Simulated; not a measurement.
# VSb (zincblende): from the first guess to the electronic structure, part 3 of 4

Aim: bring VSb (zincblende) to zero pressure, then compute its bands, density of states and charges. This structure was made by substitution into a known type, so it needn't be the compound's stable form.

DFT PBEsol, scalar-relativistic, plane waves, PAW. Earlier steps stand in the parts before.

## (6) Next volume: 28.094 Å³/atom

Input file input.yaml:

```yaml
crystal:
  lattice:
    - [0.0, 3.0399959483, 3.0399959483]
    - [3.0399959483, 0.0, 3.0399959483]
    - [3.0399959483, 3.0399959483, 0.0]
  atoms:
    - { symbol: V, position: [0.0, 0.0, 0.0], spin: 2.07 }
    - { symbol: Sb, position: [0.25, 0.25, 0.25] }
basis:
  ecutwfc: 420
  ecutrho_ratio: 4
kpoints:
  mp_grid: { grid: [10, 10, 10] }
hamiltonian:
  xc: pbesol
scf:
  occupations: { method: gaussian, width: 0.05 }
output:
  forces: true
  stress: true
  eigenvalues: true
  populations: true
magnetization:
  spin_polarized: true
```

Launch:

```
dft run input.yaml --threads 4 --pin off --max-ram 4096MiB --backend cpu --events-out ev --progress --plain --runs-dir out
```

What it wrote:

```text
Warning: RAYON_NUM_THREADS=4 ignored (pool sized by the plan → 4); use --threads N
Engine: dft, aarch64-unknown-linux-gnu
Pseudopotentials: kind: paw
Pseudopotential: V, paw, valence charge 13, recommended cutoff 420 eV (normal), V.paw
Pseudopotential: Sb, paw, valence charge 15, recommended cutoff 420 eV (normal), Sb.paw
Functional definition: PBEsol
  exchange = pbesol_x
  correlation = pbesol_c
Crystal: 2 atoms, lattice volume = 56.189 Å³
Basis set: ecut = 420 eV, 1067 PW (Γ), exchange–correlation on 60×60×60 points (8 copies of the dense FFT grid, shifted against one another)
Bands: 20, of which v1, the nominal top of the filled ones, is band 14 counted from 1 (13 counted from 0)
Symmetry: 24 space group operations
Space group: F-43m (ITA 216), of the structure as read, at distance tolerance 3.8e-5 Å
Magnetic group: BNS 216.74 (UNI 1576), of the structure as read, at distance tolerance 3.8e-5 Å
k-points: 47 of 1000 (time reversal used)
Non-local potential: V, projectors of the file, l = 0: 3, l = 1: 2, l = 2: 3, l = 3: 1
Non-local potential: Sb, projectors of the file, l = 0: 2, l = 1: 2, l = 2: 2, l = 3: 2
PAW form: soft (Blöchl's): semilocal exchange-correlation on the pseudo side does not see the compensation charge
PAW frozen core: V, regenerated for the run's functional, and the local potential with it (the file was generated under x = pbe(κ = 0.804, μ = 0.2195149727645171), c = pbe(β = 0.06672455060314922))
PAW frozen core: Sb, regenerated for the run's functional, and the local potential with it (the file was generated under x = pbe(κ = 0.804, μ = 0.2195149727645171), c = pbe(β = 0.06672455060314922))
PAW one-centre angular grid: V, 590 points (default); XC on 64 Gauss nodes
PAW one-centre angular grid: Sb, 590 points (default); XC on 64 Gauss nodes
Initial density: superposition of atomic densities (chi_scale 0.1, normalization cell)
Starting moments: Σ|m| = 2.07 μB on 1 of 2 sites
Initial wavefunctions: pseudopotential atomic-orbital guess
Functional: x = pbesol(κ = 0.804, μ = 0.12345679012345678), c = pbesol(β = 0.046)
iter 1 solved again at ethr=1.85e-3 eV; its pass at ethr=3.10e-3 eV (dr2=5.18e-1 eV) is discarded
SCF iter   1: F=—  HF=-9291.695262 eV  |F-HF|=—  |Δ(HF+E_count)|=         —  Δρ=1.69e-2 (↑1.69e-2 ↓1.68e-2)  dr2=5.19e-1  dr2_m=2.82e-2  M=2.000 μB ∫|m|=2.241 μB  β_m=0.30  ethr=1.85e-3  ⟨swp⟩=1.0  Hψ=11174  notcnv=0
Mixer restart at iter 1: flushing history
preconditioner: auto → Kerker (q_TF=auto, 2.429 Å⁻¹)  [metal: Δε(μ)=0.015 eV  Ē_g=6.473 eV  σ=0.050 eV  W_gap=0.16  n_scr=14 (ndim 8)  ℏωp=15.7 eV  f_vac=0.000  D(μ)=2.90/eV (n_scr^D=26)]
spin=Collinear: Kerker preconditioning applied to the charge; magnetization (m = ρ↑ − ρ↓) channel mixes plain (no charge-response kernel on spin).
SCF iter   2: F=—  HF=-9291.645401 eV  |F-HF|=—  |Δ(HF+E_count)|=   4.99e-2  Δρ=1.28e-2 (↑1.28e-2 ↓1.24e-2)  dr2=2.86e-1  dr2_m=2.19e-2  M=2.000 μB ∫|m|=2.304 μB  β_m=0.58  ethr=1.85e-3  ⟨swp⟩=2.0  Hψ=2392  notcnv=0
SCF iter   3: F=—  HF=-9291.816449 eV  |F-HF|=—  |Δ(HF+E_count)|=         —  Δρ=9.81e-3 (↑9.81e-3 ↓5.99e-3)  dr2=1.86e-1  dr2_m=8.53e-3  M=2.000 μB ∫|m|=2.410 μB  β_m=0.58  ethr=1.02e-3  ⟨swp⟩=2.0  Hψ=2471  notcnv=0  defer=1
Mixer restart at iter 3: flushing history
SCF iter   4: F=—  HF=-9291.888492 eV  |F-HF|=—  |Δ(HF+E_count)|=   7.20e-2  Δρ=4.94e-3 (↑4.94e-3 ↓3.97e-3)  dr2=7.90e-2  dr2_m=1.43e-3  M=2.000 μB ∫|m|=2.422 μB  β_m=0.79  ethr=6.63e-4  ⟨swp⟩=2.0  Hψ=2680  notcnv=0  defer=16
SCF iter   5: F=—  HF=-9291.884077 eV  |F-HF|=—  |Δ(HF+E_count)|=   4.41e-3  Δρ=1.31e-3 (↑1.22e-3 ↓1.31e-3)  dr2=9.00e-3  dr2_m=2.93e-5  M=2.000 μB ∫|m|=2.439 μB  β_m=0.88  ethr=2.82e-4  ⟨swp⟩=2.0  Hψ=2851  notcnv=0  defer=31
SCF iter   6: F=—  HF=-9291.884070 eV  |F-HF|=—  |Δ(HF+E_count)|=   7.32e-6  Δρ=2.15e-3 (↑2.15e-3 ↓8.49e-4)  dr2=5.61e-3  dr2_m=2.90e-4  M=2.000 μB ∫|m|=2.428 μB  β_m=0.94  ethr=3.22e-5  ⟨swp⟩=2.0  Hψ=2869  notcnv=0  defer=38
SCF iter   7: F=—  HF=-9291.884821 eV  |F-HF|=—  |Δ(HF+E_count)|=   7.51e-4  Δρ=1.02e-3 (↑1.02e-3 ↓3.87e-4)  dr2=1.30e-3  dr2_m=6.90e-5  M=2.000 μB ∫|m|=2.433 μB  β_m=0.91  ethr=2.00e-5  ⟨swp⟩=2.0  Hψ=3643  notcnv=0  defer=59
SCF iter   8: F=—  HF=-9291.885038 eV  |F-HF|=—  |Δ(HF+E_count)|=   2.16e-4  Δρ=5.37e-4 (↑5.37e-4 ↓2.17e-4)  dr2=4.09e-4  dr2_m=1.57e-5  M=2.000 μB ∫|m|=2.432 μB  β_m=0.96  ethr=4.66e-6  ⟨swp⟩=1.5  Hψ=2084  notcnv=0  defer=59
SCF iter   9: F=—  HF=-9291.885075 eV  |F-HF|=—  |Δ(HF+E_count)|=   3.76e-5  Δρ=1.83e-4 (↑1.83e-4 ↓7.41e-5)  dr2=4.83e-5  dr2_m=1.78e-6  M=2.000 μB ∫|m|=2.432 μB  β_m=0.93  ethr=1.46e-6  ⟨swp⟩=1.9  Hψ=2100  notcnv=0  defer=59
SCF iter  10: F=—  HF=-9291.885077 eV  |F-HF|=—  |Δ(HF+E_count)|=   1.81e-6  Δρ=3.64e-5 (↑3.64e-5 ↓1.71e-5)  dr2=2.17e-6  dr2_m=6.61e-8  M=2.000 μB ∫|m|=2.431 μB  β_m=0.93  ethr=1.72e-7  ⟨swp⟩=2.1  Hψ=2320  notcnv=0  defer=59
SCF iter  11: F=—  HF=-9291.885077 eV  |F-HF|=—  |Δ(HF+E_count)|=   7.78e-8  Δρ=7.96e-6 (↑7.96e-6 ↓4.13e-6)  dr2=1.31e-7  dr2_m=2.26e-9  M=2.000 μB ∫|m|=2.431 μB  β_m=0.97  ethr=7.76e-9  ⟨swp⟩=2.5  Hψ=3009  notcnv=0  defer=59
SCF iter  12: F=—  HF=-9291.885077 eV  |F-HF|=—  |Δ(HF+E_count)|=   3.72e-8  Δρ=2.30e-6 (↑2.30e-6 ↓1.49e-6)  dr2=1.49e-8  dr2_m=1.50e-10  M=2.000 μB ∫|m|=2.431 μB  β_m=0.98  ethr=4.67e-10  ⟨swp⟩=2.0  Hψ=2228  notcnv=0  defer=59
iter 13 met the thresholds in force, and the SCF goes on: an eigenvalue changes by 0.63 meV, over its tolerance of 0.50 meV (output.eigenvalues, Limitations)
SCF iter  13: F=-9291.885077 eV  HF=-9291.885077 eV  |F-HF|=1.42e-8  |Δ(HF+E_count)|=   4.01e-9  Δρ=2.88e-6 (↑2.88e-6 ↓1.60e-6)  dr2=1.61e-8  dr2_m=2.22e-10  M=2.000 μB ∫|m|=2.431 μB  β_m=0.99  ethr=5.31e-11  ⟨swp⟩=4.5  Hψ=6654  notcnv=0
SCF iter  14: F=-9291.885077 eV  HF=-9291.885077 eV  |F-HF|=1.15e-9  |Δ(HF+E_count)|=   1.83e-9  Δρ=8.10e-7 (↑8.10e-7 ↓4.46e-7)  dr2=1.33e-9  dr2_m=1.84e-11  M=2.000 μB ∫|m|=2.431 μB  ethr=5.31e-11  ⟨swp⟩=1.9  Hψ=4480  notcnv=0
SCF 1 converged in 14 iterations: F = -9291.885077 eV  dr2 = 1.33e-9
the search or the solves at the SCF's close seem to have found levels that the self-consistency loop had missed (the run counts 3). By its estimate they hold under 1e-12 electrons; where the run keeps them, the occupations were computed again with them
SCF converged after 14 iterations
an eigenvalue changed by more than its tolerance at an iteration that met the thresholds in force, so the SCF went on 1 time: the last check found none over its tolerance
Magnetization: 2.0000 μB (15.0000 up, 13.0000 down)
Absolute magnetization: 2.4376 μB (∫|ρ↑−ρ↓|, with the PAW one-centre terms)
Spin contamination: 0.0820 ħ² per cell (⟨S²⟩ above its minimum at these occupations)
Per-site moments (μB) at R_I (Å): [(1.9134305933951652, 1.0859944089346956), (-0.1269104821669188, 1.0859944089346956)]
Free energy (F): -9291.885077 eV
Harris-Foulkes:  -9291.885077 eV  (|F-HF|=1.15e-9)
Internal energy: -9291.883780 eV  (E = F + TS)
E sigma→0 (E₀):  -9291.884429 eV
Entropy (-TS):   -0.001297 eV (-0.649 meV/atom)
Fermi energy:    7.855355 eV
--- Per-component energies (eV) ---
  E_band       = -437.953509
  E_kinetic    = 542.155836
  E_local      = -3243.310719  (includes V_loc(G=0)·N_el)
  E_nonlocal   = 326.606350
  E_hartree    = 1446.719498
  E_xc         = -264.347368
  E_vxc        = -258.046960  (∫ρ·V_xc dr)
  E_paw        = -5590.679697  (= ΣΔE_a)
  E_vpaw       = -698.796089  (= ΣTr[D̂ρ^β])
  E_aug_tail   = 0.000262  (compensation charges beyond the density's cutoff)
  E_ewald      = -2509.509477
  E_core_change = 0.481536  (= ΣΔE_core)
  E_smearing   = -0.001297  (= −TS)
  E_closure    = 0.000000  (closes the sum)
  Σ components = -9291.885077   (vs F -9291.885077, Δ=0.00e0)
--- Forces (eV/Å), atoms counted from 1 ---
  atom   1  V      0.00000000    -0.00000000    -0.00000000
  atom   2  Sb    -0.00000000     0.00000000     0.00000000
  max |Σ_I F_I| component: 1.70e-16 eV/Å
--- Stress (GPa, compression-positive) ---
       -0.073959      -0.000000      -0.000000
       -0.000000      -0.073959       0.000000
       -0.000000       0.000000      -0.073959
  P = ⅓ Tr σ = -0.0740 GPa (-0.740 kbar)
--- Band table (eV; the first three rows and the last of 94) ---
  k-point 0 ↑: bands = ["-56.5097", "-30.5011", "-30.5011", "-30.5011", "-19.8727", "-19.8727", "-19.8727", "-19.8521", "-19.8521", "-1.8613", "6.0450", "6.0450", "6.0450", "7.6118", "7.6118", "11.8508", "12.2084", "12.2084", "12.2084", "14.2599"]
  k-point 1 ↑: bands = ["-56.5097", "-30.5014", "-30.5012", "-30.5012", "-19.8733", "-19.8727", "-19.8727", "-19.8520", "-19.8520", "-1.7760", "5.8872", "6.0701", "6.0701", "7.5997", "7.5997", "11.0652", "11.9666", "11.9666", "12.4892", "14.5309"]
  k-point 2 ↑: bands = ["-56.5096", "-30.5022", "-30.5012", "-30.5012", "-19.8749", "-19.8727", "-19.8727", "-19.8517", "-19.8517", "-1.5363", "5.4761", "6.1286", "6.1286", "7.5887", "7.5887", "9.8883", "11.4753", "11.4753", "12.7165", "14.9765"]
  k-point 46 ↓: bands = ["-54.5692", "-28.5795", "-28.5785", "-28.5774", "-19.9141", "-19.9099", "-19.9069", "-19.8890", "-19.8872", "-0.4014", "5.1974", "5.8726", "6.6952", "8.4884", "9.3112", "9.8029", "9.9725", "10.6676", "14.6081", "15.4583"]
--- Löwdin populations: 2 sites ---
  site symbol       q [e]    m [muB]
     0      V     12.4238     2.3737
     1     Sb     15.4812    -0.4145
  spilling = 0.003394 (of n_electrons = 28.000000)
```

It took 19 s on 4 threads of Arm Neoverse N1, shared host; peak memory 0.52 GiB.

Result: volume 28.094 Å³/atom, pressure -0.07 GPa, mesh gap 0.05 eV, moments in the atoms' spheres V 1.91; Sb -0.13 μB.

## (7) The way to zero pressure

| step | level | mesh | relaxed | volume (Å³/atom) | pressure (GPa) |
| --- | --- | --- | --- | --- | --- |
| 2 | PBEsol | 10×10×10 | nothing | 19.355 | 45.08 |
| 3 | PBEsol | 10×10×10 | nothing | 21.678 | 25.66 |
| 4 | PBEsol | 10×10×10 | nothing | 24.279 | 11.58 |
| 5 | PBEsol | 10×10×10 | nothing | 27.192 | 1.97 |
| 6 | PBEsol | 10×10×10 | nothing | 28.094 | -0.07 |

The cell before and after:

| cell as typed | before | after | change |
| --- | --- | --- | --- |
| a (Å) | 3.797 | 4.299 | +13.2 % |
| b (Å) | 3.797 | 4.299 | +13.2 % |
| c (Å) | 3.797 | 4.299 | +13.2 % |
| volume (Å³/atom) | 19.355 | 28.094 | +45.2 % |
| shortest distance (Å) | 2.325 | 2.633 | +13.2 % |
| space group | F-43m | F-43m | same |

(Part 3 of 4 ends here.)
